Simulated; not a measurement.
# Na2Pd: properties of a relaxed candidate, part 2 of 3

The task, for Na2Pd: measure the bulk modulus from energies at several volumes.

DFT PBE, scalar-relativistic, plane waves, PAW. Earlier steps stand in the parts before.

### 5 Volume × 1.06

Contents of input.yaml:

```yaml
crystal:
  lattice:
    - [3.1889075385, 0.0, 0.0]
    - [-1.5944537693, 2.7616749387, 0.0]
    - [0.0, 0.0, 8.1386750366]
  atoms:
    - { symbol: Na, position: [0.3333333333, 0.6666666667, 0.2829005151] }
    - { symbol: Na, position: [0.6666666667, 0.3333333333, 0.7170994849] }
    - { symbol: Pd, position: [0.0, 0.0, 0.0] }
basis:
  ecutwfc: 420
kpoints:
  mp_grid: { grid: [18, 18, 6] }
hamiltonian:
  xc: pbe
scf:
  occupations: { method: gaussian, width: 0.1 }
output:
  forces: true
  stress: true
  eigenvalues: true
relax:
  adjacent_minimum: "off"
  f_tol: 0.01
  max_steps: 30
  cell: { stress_tol: 0.1, fix: [volume] }
```

Run with:

```sh
> dft run input.yaml --threads 1 --pin off --max-ram 3072MiB --backend cpu --events-out ev --progress --plain --runs-dir out
```

What it wrote:

```text
Warning: RAYON_NUM_THREADS=1 ignored (pool sized by the plan → 1); use --threads N
Engine: dft, aarch64-unknown-linux-gnu
Pseudopotentials: kind: paw
Pseudopotential: Na, paw, valence charge 9, recommended cutoff 420 eV (normal), Na.paw
Pseudopotential: Pd, paw, valence charge 18, recommended cutoff 420 eV (normal), Pd.paw
Functional definition: PBE
  parameter kappa = 0.804
  parameter beta = 0.06672455060314922
  exchange = pbe_x(kappa = kappa, mu = beta*pi^2/3)
  correlation = pbe_c(beta = beta)
Crystal: 3 atoms, lattice volume = 71.675 Å³
Basis set: ecut = 420 eV, 1419 PW (Γ), exchange–correlation on 48×48×120 points (8 copies of the dense FFT grid, shifted against one another)
Bands: 22, of which v1, the nominal top of the filled ones, is band 18 counted from 1 (17 counted from 0)
Symmetry: 12 space group operations
Space group: P-3m1 (ITA 164), of the structure as read, at distance tolerance 4.2e-5 Å
k-points: 202 of 1944
Non-local potential: Na, projectors of the file, l = 0: 3, l = 1: 2, l = 2: 1
Non-local potential: Pd, projectors of the file, l = 0: 2, l = 1: 2, l = 2: 2, l = 3: 1
PAW form: soft (Blöchl's): semilocal exchange-correlation on the pseudo side does not see the compensation charge
PAW one-centre angular grid: Na, 110 points (default); XC on 64 Gauss nodes
PAW one-centre angular grid: Pd, 590 points (default); XC on 64 Gauss nodes
Initial density: superposition of atomic densities (neutral atoms: chi_scale 0, normalization atom), corrected by the library's trained network
Initial wavefunctions: pseudopotential atomic-orbital guess
Functional: x = pbe(κ = 0.804, μ = 0.2195149727645171), c = pbe(β = 0.06672455060314922)
SCF iter   1: F=—  HF=-9945.552809 eV  |F-HF|=—  |Δ(HF+E_count)|=         —  Δρ=6.05e-3  dr2=3.98e-2  ethr=1.77e-3  ⟨swp⟩=4.8  Hψ=17891  notcnv=0
preconditioner: auto → Kerker (q_TF=auto, 2.432 Å⁻¹)  [metal: Δε(μ)=0.008 eV  Ē_g=5.312 eV  σ=0.100 eV  W_gap=0.04  n_scr=24 (ndim 8)  ℏωp=15.2 eV  f_vac=0.000  D(μ)=1.16/eV (n_scr^D=4)]
SCF iter   2: F=—  HF=-9945.549178 eV  |F-HF|=—  |Δ(HF+E_count)|=   3.63e-3  Δρ=2.43e-3  dr2=8.62e-3  ethr=1.11e-4  ⟨swp⟩=1.0  Hψ=6062  notcnv=0
SCF iter   3: F=—  HF=-9945.548340 eV  |F-HF|=—  |Δ(HF+E_count)|=   8.38e-4  Δρ=5.90e-4  dr2=1.05e-3  ethr=2.39e-5  ⟨swp⟩=1.2  Hψ=4423  notcnv=0
SCF iter   4: F=—  HF=-9945.548249 eV  |F-HF|=—  |Δ(HF+E_count)|=   9.11e-5  Δρ=1.72e-4  dr2=8.94e-5  ethr=2.90e-6  ⟨swp⟩=1.1  Hψ=4402  notcnv=0
SCF iter   5: F=—  HF=-9945.548219 eV  |F-HF|=—  |Δ(HF+E_count)|=   3.01e-5  Δρ=4.92e-5  dr2=8.54e-6  ethr=2.48e-7  ⟨swp⟩=1.0  Hψ=4385  notcnv=0
SCF iter   6: F=—  HF=-9945.548218 eV  |F-HF|=—  |Δ(HF+E_count)|=   8.73e-7  Δρ=2.26e-5  dr2=5.08e-7  ethr=2.37e-8  ⟨swp⟩=1.9  Hψ=6394  notcnv=0
SCF iter   7: F=-9945.548218 eV  HF=-9945.548218 eV  |F-HF|=2.30e-8  |Δ(HF+E_count)|=   7.02e-8  Δρ=8.18e-6  dr2=7.76e-8  ethr=2.78e-10  ⟨swp⟩=5.6  Hψ=18199  notcnv=0
SCF 1 converged in 7 iterations: F = -9945.548218 eV  dr2 = 7.76e-8
relax step   1: F+E_penalty+E_count = -9945.54821814 eV  Δ(F+E_penalty+E_count) = +0.000e0 eV  max|allowed force component| = 5.710e-2 eV/Å  Δτ_max = 0.0000 Å  P = -1.235 GPa  Ω = 71.675 Å³  fix = [volume]  reactions: volume -1.235 GPa  (7 SCF iters, dr2 threshold 1.00e-7 eV, accepted)
Initial density: handed on by an earlier stage of this run
Initial wavefunctions: those handed on with the density
iter 1 solved again at ethr=3.70e-5 eV; its pass at ethr=3.10e-3 eV (dr2=1.33e-2 eV) is discarded
SCF iter   1: F=—  HF=-9945.552014 eV  |F-HF|=—  |Δ(HF+E_count)|=         —  Δρ=2.24e-3  dr2=1.32e-2  ethr=3.70e-5  ⟨swp⟩=1.0  Hψ=18761  notcnv=0
preconditioner: auto → Kerker (q_TF=auto, 2.432 Å⁻¹)  [metal: Δε(μ)=0.033 eV  Ē_g=5.310 eV  σ=0.100 eV  W_gap=0.18  n_scr=24 (ndim 8)  ℏωp=15.2 eV  f_vac=0.000  D(μ)=1.20/eV (n_scr^D=4)]
SCF iter   2: F=—  HF=-9945.550966 eV  |F-HF|=—  |Δ(HF+E_count)|=   1.05e-3  Δρ=1.34e-3  dr2=7.38e-3  ethr=3.66e-5  ⟨swp⟩=1.0  Hψ=4444  notcnv=0
SCF iter   3: F=—  HF=-9945.549697 eV  |F-HF|=—  |Δ(HF+E_count)|=   1.27e-3  Δρ=4.03e-4  dr2=7.61e-4  ethr=2.05e-5  ⟨swp⟩=1.0  Hψ=4445  notcnv=0
SCF iter   4: F=—  HF=-9945.549578 eV  |F-HF|=—  |Δ(HF+E_count)|=   1.18e-4  Δρ=2.00e-4  dr2=4.52e-5  ethr=2.11e-6  ⟨swp⟩=1.0  Hψ=4445  notcnv=0
SCF iter   5: F=—  HF=-9945.549567 eV  |F-HF|=—  |Δ(HF+E_count)|=   1.09e-5  Δρ=3.51e-5  dr2=1.36e-6  ethr=1.26e-7  ⟨swp⟩=2.1  Hψ=5757  notcnv=0
SCF iter   6: F=-9945.549568 eV  HF=-9945.549568 eV  |F-HF|=6.47e-8  |Δ(HF+E_count)|=   3.23e-7  Δρ=1.08e-5  dr2=1.75e-7  ethr=5.66e-10  ⟨swp⟩=5.3  Hψ=17433  notcnv=0
SCF 2 converged in 6 iterations: F = -9945.549568 eV  dr2 = 1.75e-7
relax step   2: F+E_penalty+E_count = -9945.54956764 eV  Δ(F+E_penalty+E_count) = -1.350e-3 eV  max|allowed force component| = 2.470e-3 eV/Å  Δτ_max = 0.0237 Å  P = -1.007 GPa  Ω = 71.675 Å³  energy of the carried Pulay correction = +4.187e-17 eV  fix = [volume]  reactions: volume -1.007 GPa  (6 SCF iters, dr2 threshold 2.04e-7 eV, accepted)
iter 1 solved again at ethr=1.90e-7 eV; its pass at ethr=3.10e-3 eV (dr2=6.84e-5 eV) is discarded
SCF iter   1: F=—  HF=-9945.549690 eV  |F-HF|=—  |Δ(HF+E_count)|=         —  Δρ=1.90e-4  dr2=3.24e-5  ethr=1.90e-7  ⟨swp⟩=2.0  Hψ=21186  notcnv=0
preconditioner: auto → Kerker (q_TF=auto, 2.432 Å⁻¹)  [metal: Δε(μ)=0.056 eV  Ē_g=5.260 eV  σ=0.100 eV  W_gap=0.30  n_scr=24 (ndim 8)  ℏωp=15.2 eV  f_vac=0.000  D(μ)=1.15/eV (n_scr^D=4)]
SCF iter   2: F=—  HF=-9945.549685 eV  |F-HF|=—  |Δ(HF+E_count)|=   4.67e-6  Δρ=8.79e-5  dr2=8.21e-6  ethr=9.00e-8  ⟨swp⟩=1.0  Hψ=4446  notcnv=0
SCF iter   3: F=—  HF=-9945.549684 eV  |F-HF|=—  |Δ(HF+E_count)|=   1.04e-6  Δρ=2.52e-5  dr2=1.70e-6  ethr=2.28e-8  ⟨swp⟩=1.0  Hψ=4445  notcnv=0
SCF iter   4: F=—  HF=-9945.549684 eV  |F-HF|=—  |Δ(HF+E_count)|=   1.33e-7  Δρ=9.04e-6  dr2=3.57e-7  ethr=4.72e-9  ⟨swp⟩=1.0  Hψ=4445  notcnv=0
SCF iter   5: F=—  HF=-9945.549684 eV  |F-HF|=—  |Δ(HF+E_count)|=   5.99e-8  Δρ=5.41e-6  dr2=5.54e-8  ethr=9.93e-10  ⟨swp⟩=1.5  Hψ=4741  notcnv=0
SCF iter   6: F=-9945.549684 eV  HF=-9945.549684 eV  |F-HF|=2.22e-10  |Δ(HF+E_count)|=   1.04e-8  Δρ=1.09e-6  dr2=1.30e-9  ethr=1.07e-10  ⟨swp⟩=3.7  Hψ=12964  notcnv=0
SCF 3 converged in 6 iterations: F = -9945.549684 eV  dr2 = 1.30e-9
relax step   3: F+E_penalty+E_count = -9945.54968422 eV  Δ(F+E_penalty+E_count) = -1.166e-4 eV  max|allowed force component| = 4.769e-4 eV/Å  Δτ_max = 0.0007 Å  P = -1.000 GPa  Ω = 71.675 Å³  energy of the carried Pulay correction = +2.094e-18 eV  fix = [volume]  reactions: volume -1.000 GPa  (6 SCF iters, dr2 threshold 3.87e-8 eV, accepted)
Initial wavefunctions: pseudopotential atomic-orbital guess (no wavefunctions were taken with the density)
iter 1 solved again at ethr=1.14e-8 eV; its pass at ethr=3.10e-3 eV (dr2=4.11e-6 eV) is discarded
SCF iter   1: F=—  HF=-9945.549682 eV  |F-HF|=—  |Δ(HF+E_count)|=         —  Δρ=2.27e-6  dr2=2.45e-9  ethr=1.14e-8  ⟨swp⟩=4.3  Hψ=30624  notcnv=0
preconditioner: auto → Kerker (q_TF=auto, 2.432 Å⁻¹)  [metal: Δε(μ)=0.057 eV  Ē_g=5.258 eV  σ=0.100 eV  W_gap=0.31  n_scr=24 (ndim 8)  ℏωp=15.2 eV  f_vac=0.000  D(μ)=1.15/eV (n_scr^D=4)]
SCF iter   2: F=—  HF=-9945.549683 eV  |F-HF|=—  |Δ(HF+E_count)|=   1.50e-6  Δρ=1.12e-6  dr2=9.40e-10  ethr=6.81e-12  ⟨swp⟩=2.0  Hψ=8122  notcnv=0
SCF iter   3: F=—  HF=-9945.549683 eV  |F-HF|=—  |Δ(HF+E_count)|=  1.40e-10  Δρ=5.37e-7  dr2=3.23e-10  ethr=2.61e-12  ⟨swp⟩=1.5  Hψ=4572  notcnv=0
iter 4 did not close the SCF: its close was put off for the readings that it lacked (scf_convergence_deferred on its scf_iter line)
SCF iter   4: F=-9945.549683 eV  HF=-9945.549683 eV  |F-HF|=4.18e-11  |Δ(HF+E_count)|=  4.18e-11  Δρ=2.18e-7  dr2=6.91e-11  ethr=1.00e-12  ⟨swp⟩=2.0  Hψ=5284  notcnv=0
iter 5 did not close the SCF: its close was put off for the readings that it lacked (scf_convergence_deferred on its scf_iter line)
SCF iter   5: F=-9945.549683 eV  HF=-9945.549683 eV  |F-HF|=2.00e-11  |Δ(HF+E_count)|=  3.64e-12  Δρ=1.49e-7  dr2=2.69e-11  ethr=1.00e-12  ⟨swp⟩=1.0  Hψ=4444  notcnv=0
iter 6 did not close the SCF: its close was put off for the readings that it lacked (scf_convergence_deferred on its scf_iter line)
SCF iter   6: F=-9945.549683 eV  HF=-9945.549683 eV  |F-HF|=0.00e0  |Δ(HF+E_count)|=    0.00e0  Δρ=5.45e-8  dr2=4.49e-12  ethr=1.00e-12  ⟨swp⟩=1.0  Hψ=4444  notcnv=0
iter 7 did not close the SCF: its close was put off for the readings that it lacked (scf_convergence_deferred on its scf_iter line)
SCF iter   7: F=-9945.549683 eV  HF=-9945.549683 eV  |F-HF|=1.82e-12  |Δ(HF+E_count)|=  3.64e-12  Δρ=9.84e-9  dr2=2.14e-13  ethr=1.00e-12  ⟨swp⟩=1.0  Hψ=4444  notcnv=0
SCF iter   8: F=-9945.549683 eV  HF=-9945.549683 eV  |F-HF|=1.82e-12  |Δ(HF+E_count)|=    0.00e0  Δρ=4.98e-9  dr2=1.63e-14  ethr=1.00e-12  ⟨swp⟩=1.0  Hψ=9697  notcnv=0
SCF 4 converged in 8 iterations: F = -9945.549683 eV  dr2 = 1.63e-14
relax step   4: F+E_penalty+E_count = -9945.54968333 eV  Δ(F+E_penalty+E_count) = +8.907e-7 eV  max|allowed force component| = 4.585e-4 eV/Å  Δτ_max = 0.0000 Å  P = -1.000 GPa  Ω = 71.675 Å³  fix = [volume]  reactions: volume -1.000 GPa  stress off target by 6.64e-2 GPa on what of the cell is left free  SCF on the basis re-selected at this cell (its energy is not comparable with the rows above)  (8 SCF iters)
basis re-selected at this cell: Δ(F+E_penalty+E_count) = +8.907e-7 eV, ΔP = +0.000 GPa vs the last step (what re-selecting the basis moved, of the pressure what is left beyond the Pulay correction that the steps carried, after the strain that the cell walked since its last selection, with what the two solves' SCF thresholds leave and, on support functions, any second-order correction that the steps lacked; it is no measure of the basis error at this ecutwfc). This SCF's stress stands 6.64e-2 GPa from its target on what of the cell is left free (relax.cell.stress_tol is 1.00e-1 GPa) and its largest allowed force component is 4.58e-4 eV/Å (relax.f_tol is 1.00e-2 eV/Å): within both
SCF converged after 8 iterations
Free energy (F): -9945.549683 eV
Harris-Foulkes:  -9945.549683 eV  (|F-HF|=1.82e-12)
Internal energy: -9945.543932 eV  (E = F + TS)
E sigma→0 (E₀):  -9945.546808 eV
Entropy (-TS):   -0.005751 eV (-1.917 meV/atom)
Fermi energy:    6.087425 eV
--- Per-component energies (eV) ---
  E_band       = -766.680148
  E_kinetic    = 756.451402
  E_local      = -6503.546835  (includes V_loc(G=0)·N_el)
  E_nonlocal   = 449.113998
  E_hartree    = 2626.282305
  E_xc         = -245.405802
  E_vxc        = -310.016514  (∫ρ·V_xc dr)
  E_paw        = -4277.837131  (= ΣΔE_a)
  E_vpaw       = -411.246940  (= ΣTr[D̂ρ^β])
  E_aug_tail   = 0.000127  (compensation charges beyond the density's cutoff)
  E_ewald      = -2750.601996
  E_smearing   = -0.005751  (= −TS)
  E_closure    = -0.000000  (closes the sum)
  Σ components = -9945.549683   (vs F -9945.549683, Δ=0.00e0)
--- Forces (eV/Å), atoms counted from 1 ---
  atom   1  Na     0.00000000    -0.00000000    -0.00045850
  atom   2  Na    -0.00000000     0.00000000     0.00045850
  atom   3  Pd     0.00000000     0.00000000     0.00000000
  max |Σ_I F_I| component: 1.16e-18 eV/Å
--- Stress (GPa, compression-positive) ---
       -0.966514      -0.000000      -0.000000
       -0.000000      -0.966514       0.000000
       -0.000000       0.000000      -1.066115
  P = ⅓ Tr σ = -0.9997 GPa (-9.997 kbar)
--- Band table (eV; the first three rows and the last of 202) ---
  k-point 0: bands = ["-77.2331", "-46.4346", "-46.4346", "-43.0239", "-42.9384", "-42.9384", "-18.3314", "-18.3208", "-18.3208", "-18.3201", "-18.3201", "-18.3175", "1.6686", "3.2598", "4.4132", "4.4132", "4.5967", "4.8646", "5.0236", "5.0236", "10.8779", "12.4664"]
  k-point 1: bands = ["-77.2331", "-46.4347", "-46.4344", "-43.0239", "-42.9384", "-42.9384", "-18.3308", "-18.3207", "-18.3207", "-18.3201", "-18.3201", "-18.3181", "1.7093", "3.2370", "4.0733", "4.4132", "4.4132", "5.0236", "5.0236", "5.5506", "10.1023", "13.3043"]
  k-point 2: bands = ["-77.2331", "-46.4348", "-46.4343", "-43.0239", "-42.9384", "-42.9384", "-18.3293", "-18.3206", "-18.3206", "-18.3202", "-18.3202", "-18.3195", "1.8048", "3.1480", "3.6858", "4.4132", "4.4132", "5.0236", "5.0236", "6.4470", "8.9625", "14.5950"]
  k-point 201: bands = ["-77.2284", "-46.4223", "-46.4223", "-43.0167", "-42.9792", "-42.9792", "-18.4108", "-18.4100", "-18.4095", "-18.4095", "-18.3010", "-18.3010", "4.0827", "4.0827", "4.3090", "4.3090", "4.4338", "8.8982", "9.3498", "9.5387", "9.5387", "10.6180"]
--- Relaxed structure (3 steps of the walk, 3 accepted, 1 SCFs on fresh bases) ---
  F+E_penalty+E_count = -9945.54968333 eV   max|allowed force component| = 4.585e-4 eV/Å   (the final SCF, on the basis selected at the relaxed cell)
  cell:  # Å, volume = 71.6751 Å³
    - [3.1909982386190383, 2.888651432140607e-11, -1.1598114670333973e-19]
    - [-1.5954991193345351, 2.7634855380610412, 1.1598114670334096e-19]
    - [-2.960050901422305e-19, 1.7089861847154718e-19, 8.128013824505324]
  atoms:
    - { symbol: Na, position: [0.33333333333333337, 0.6666666666666667, 0.2800709047872071] }
    - { symbol: Na, position: [0.6666666666666667, 0.3333333333333333, 0.7199290952127928] }
    - { symbol: Pd, position: [3.6453671456741466e-35, -6.780058957214668e-36, -4.440535130553793e-21] }
```

Wall time 53 s (1 thread of Arm Neoverse V1, shared host); peak memory 0.52 GiB.

Relaxation path:

| step | energy from step 1 (eV/cell) | largest force component (eV/Å) | pressure (GPa) | volume (Å³) |
| --- | --- | --- | --- | --- |
| 1 | 0.0000 | 0.0571 | -1.23 | 71.68 |
| 2 | -0.0014 | 0.0025 | -1.01 | 71.68 |
| 3 | -0.0015 | 0.0005 | -1.00 | 71.68 |
| 4 | -0.0015 | 0.0005 | -1.00 | 71.68 |

Step 1 is the start. Step 4 repeats the geometry before it on a plane-wave basis chosen anew for that cell, so its energy need not be comparable with the rows above.

|  | before | after | change |
| --- | --- | --- | --- |
| a (Å) | 3.189 | 3.191 | +0.1 % |
| b (Å) | 3.189 | 3.191 | +0.1 % |
| c (Å) | 8.139 | 8.128 | -0.1 % |
| volume (Å³/atom) | 23.89 | 23.89 | 0.0 % |
| shortest distance (Å) | 2.948 | 2.929 | -0.7 % |
| space group (0.01 Å) | P-3m1 | P-3m1 | same |

Forces and stress were held to the start's 12 operations: a distortion of lower symmetry was not tested.

### 6 Changing settings: ecutrho_ratio 4, preconditioner ldos

Contents of input.yaml:

```yaml
crystal:
  lattice:
    - [3.1909982386, 0.0, 0.0]
    - [-1.5954991193, 2.7634855381, 0.0]
    - [0.0, 0.0, 8.1280138245]
  atoms:
    - { symbol: Na, position: [0.3333333333, 0.6666666667, 0.2800709048] }
    - { symbol: Na, position: [0.6666666667, 0.3333333333, 0.7199290952] }
    - { symbol: Pd, position: [0.0, 0.0, 0.0] }
basis:
  ecutwfc: 420
  ecutrho_ratio: 4
kpoints:
  mp_grid: { grid: [18, 18, 6] }
hamiltonian:
  xc: pbe
scf:
  occupations: { method: gaussian, width: 0.1 }
  mixing: { preconditioner: ldos }
output:
  forces: true
  eigenvalues: true
  stress: true
```

Run with:

```sh
> dft run input.yaml --threads 1 --pin off --max-ram 3072MiB --backend cpu --events-out ev --progress --plain --runs-dir out
```

What it wrote, cut to the lines that bear on the results:

```text
Warning: RAYON_NUM_THREADS=1 ignored (pool sized by the plan → 1); use --threads N
[...]
[... 4 set-up lines as earlier in the session ...]
[...]
Crystal: 3 atoms, lattice volume = 71.675 Å³
[...]
Fermi energy:    6.087432 eV
[...]
--- Forces (eV/Å), atoms counted from 1 ---
  atom   1  Na     0.00000000     0.00000000    -0.00049369
  atom   2  Na    -0.00000000    -0.00000000     0.00049369
  atom   3  Pd     0.00000000    -0.00000000     0.00000000
[...]
--- Stress (GPa, compression-positive) ---
       -0.966251       0.000000       0.000000
        0.000000      -0.966251      -0.000000
        0.000000      -0.000000      -1.065937
  P = ⅓ Tr σ = -0.9995 GPa (-9.995 kbar)
--- Band table (eV; the first three rows and the last of 202) ---
[... band rows left out ...]
[...]
```

Run time: 11 s. Hardware: 1 thread of Arm Neoverse V1, shared host; peak memory 0.49 GiB.

| run | ending | energy change | pressure (GPa) | gap (eV) | force (eV/Å) | cycles | time |
| --- | --- | --- | --- | --- | --- | --- | --- |
| step 5 | converged | 0 | -1.0 | 0.00 | 0.00 | - | 53 s |
| variant | converged | 0.0 meV/atom | -1.0 | 0.00 | 0.00 | 6 | 11 s |

With the changed mixing the energy agrees within 0.5 meV/atom.

### 7 The cell scaled to 0.91 of its volume

Contents of input.yaml:

```yaml
crystal:
  lattice:
    - [3.0343746888, 0.0, 0.0]
    - [-1.5171873444, 2.6278455651, 0.0]
    - [0.0, 0.0, 7.7167543514]
  atoms:
    - { symbol: Na, position: [0.3333333333, 0.6666666667, 0.2925664977] }
    - { symbol: Na, position: [0.6666666667, 0.3333333333, 0.7074335023] }
    - { symbol: Pd, position: [0.0, 0.0, 0.0] }
basis:
  ecutwfc: 420
kpoints:
  mp_grid: { grid: [18, 18, 6] }
hamiltonian:
  xc: pbe
scf:
  occupations: { method: gaussian, width: 0.1 }
output:
  forces: true
  stress: true
  eigenvalues: true
relax:
  adjacent_minimum: "off"
  f_tol: 0.01
  max_steps: 30
  cell: { stress_tol: 0.1, fix: [volume] }
```

Run with:

```sh
> dft run input.yaml --threads 1 --pin off --max-ram 3072MiB --backend cpu --events-out ev --progress --plain --runs-dir out
```

What it wrote, cut to the lines that bear on the results:

```text
[...]
relax step   4: F+E_penalty+E_count = -9945.52157534 eV  Δ(F+E_penalty+E_count) = -1.095e-6 eV  max|allowed force component| = 2.202e-3 eV/Å  Δτ_max = 0.0000 Å  P = +2.472 GPa  Ω = 61.532 Å³  fix = [volume]  reactions: volume +2.472 GPa  stress off target by 8.90e-2 GPa on what of the [...]
SCF converged after 6 iterations
Free energy (F): -9945.521575 eV
[...]
E sigma→0 (E₀):  -9945.518221 eV
[...]
  cell:  # Å, volume = 61.5324 Å³
    - [3.0347260535193548, 0.0, 2.9605457808300773e-34]
    - [-1.5173630267596774, 2.628149855874255, 7.885550657457638e-33]
    - [7.528999177678964e-34, 2.359086409006075e-32, 7.714967542165503]
  atoms:
    - { symbol: Na, position: [0.3333333333333333, 0.6666666666666666, 0.2954060624122554] }
    - { symbol: Na, position: [0.6666666666666665, 0.3333333333333333, 0.7045939375877447] }
    - { symbol: Pd, position: [-1.1676272531675058e-34, -1.6668229024953855e-35, -4.118046071574423e-84] }
```

It took 50 s on 1 thread of Arm Neoverse V1, shared host; peak memory 0.49 GiB.

(Part 2 of 3 ends here.)
